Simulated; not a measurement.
**Cs2AgS2: a trial structure relaxed**

Aim: relax Cs2AgS2 from this start, YAl2Si2 type (P-3m1, No. 164), and see where it ends.

Method: DFT PBE, scalar-relativistic, plane waves, PAW.

1 further run of the same task is left out (set aside as unsound or not needed).

## (1) Starting point

Symmetry: P-3m1, No. 164, trigonal system. The conventional cell has a = 4.998 Å, b = 4.998 Å, c = 7.841 Å, α = 90.00°, β = 90.00°, γ = 120.00°. Cs (site symmetry 3m) has 4 S at 2.98 to 3.01 Å in its first shell of neighbours. Ag (site symmetry -3m) is surrounded by 6 Cs at 3.53 Å and 6 S at 4.01 Å. Around S (site symmetry 3m) lie 4 Cs at 2.98 to 3.01 Å and 3 Ag at 4.01 Å.

As a file:

```cif
data_structure
_symmetry_space_group_name_H-M 'P 1'
_symmetry_Int_Tables_number 1
_cell_length_a 4.9979
_cell_length_b 4.9979
_cell_length_c 7.8405
_cell_angle_alpha 90.000
_cell_angle_beta 90.000
_cell_angle_gamma 120.000
_cell_volume 169.61
loop_
_atom_site_label
_atom_site_type_symbol
_atom_site_fract_x
_atom_site_fract_y
_atom_site_fract_z
_atom_site_occupancy
Cs1 Cs 0.33333 0.66667 0.25990 1
Cs2 Cs 0.66667 0.33333 0.74010 1
Ag1 Ag 0.00000 0.00000 0.00000 1
S1 S 0.33333 0.66667 0.64440 1
S2 S 0.66667 0.33333 0.35560 1
```

## (2) Probe: one point at the start

Input file input.yaml:

```yaml
crystal:
  lattice:
    - [4.997883219, 0.0, 0.0]
    - [-2.4989416096, 4.3282938328, 0.0]
    - [0.0, 0.0, 7.8405382159]
  atoms:
    - { symbol: Cs, position: [0.3333333333, 0.6666666667, 0.2599] }
    - { symbol: Cs, position: [0.6666666667, 0.3333333333, 0.7401] }
    - { symbol: Ag, position: [0.0, 0.0, 0.0] }
    - { symbol: S, position: [0.3333333333, 0.6666666667, 0.6444] }
    - { symbol: S, position: [0.6666666667, 0.3333333333, 0.3556] }
basis:
  ecutwfc: 420
kpoints:
  mp_grid: { grid: [6, 6, 4] }
hamiltonian:
  xc: pbe
scf:
  occupations: { method: gaussian, width: 0.1 }
  lower_state_search: "off"
output:
  forces: true
  stress: true
  eigenvalues: true
```

Launch:

```
> dft run input.yaml --threads 1 --pin off --max-ram 2560MiB --backend cpu --events-out ev --progress --plain --runs-dir out
```

Output (excerpt; [...] marks lines left out):

```text
Warning: RAYON_NUM_THREADS=1 ignored (pool sized by the plan → 1); use --threads N
[...]
Pseudopotentials: kind: paw
Pseudopotential: Cs, paw, valence charge 9, recommended cutoff 420 eV (normal), Cs.paw
Pseudopotential: Ag, paw, valence charge 19, recommended cutoff 420 eV (normal), Ag.paw
Pseudopotential: S, paw, valence charge 6, recommended cutoff 420 eV (normal), S.paw
Functional definition: PBE
[...]
Crystal: 5 atoms, lattice volume = 169.609 Å³
Basis set: ecut = 420 eV, 3357 PW (Γ), exchange–correlation on 72×72×108 points (8 copies of the dense FFT grid, shifted against one another)
Bands: 30, of which v1, the nominal top of the filled ones, is band 25 counted from 1 (24 counted from 0)
Symmetry: 12 space group operations
[...]
SCF converged after 8 iterations
Free energy (F): -20734.181214 eV
[...]
E sigma→0 (E₀):  -20734.170613 eV
Entropy (-TS):   -0.021201 eV (-4.240 meV/atom)
Fermi energy:    5.010592 eV
[...]
--- Forces (eV/Å), atoms counted from 1 ---
  atom   1  Cs     0.00000000    -0.00000000    -0.97065333
  atom   2  Cs    -0.00000000     0.00000000     0.97065333
  atom   3  Ag     0.00000000    -0.00000000     0.00000000
  atom   4  S      0.00000000    -0.00000000     0.57491023
  atom   5  S     -0.00000000     0.00000000    -0.57491023
[...]
--- Stress (GPa, compression-positive) ---
        6.237649       0.000000       0.000000
        0.000000       6.237649      -0.000000
        0.000000      -0.000000       2.775096
  P = ⅓ Tr σ = 5.0835 GPa (50.835 kbar)
--- Band table (eV; the first three rows and the last of 24) ---
[...]
```

Wall time 7.2 s (1 thread of Arm Neoverse V2, shared host); peak memory 0.45 GiB.

The probe gives pressure 5.1 GPa, largest force 0.97 eV/Å, gap on this mesh none (metal). With stress or forces this large, a rough relaxation on a coarse mesh goes ahead of the careful one.

[end of part 1 of 3]
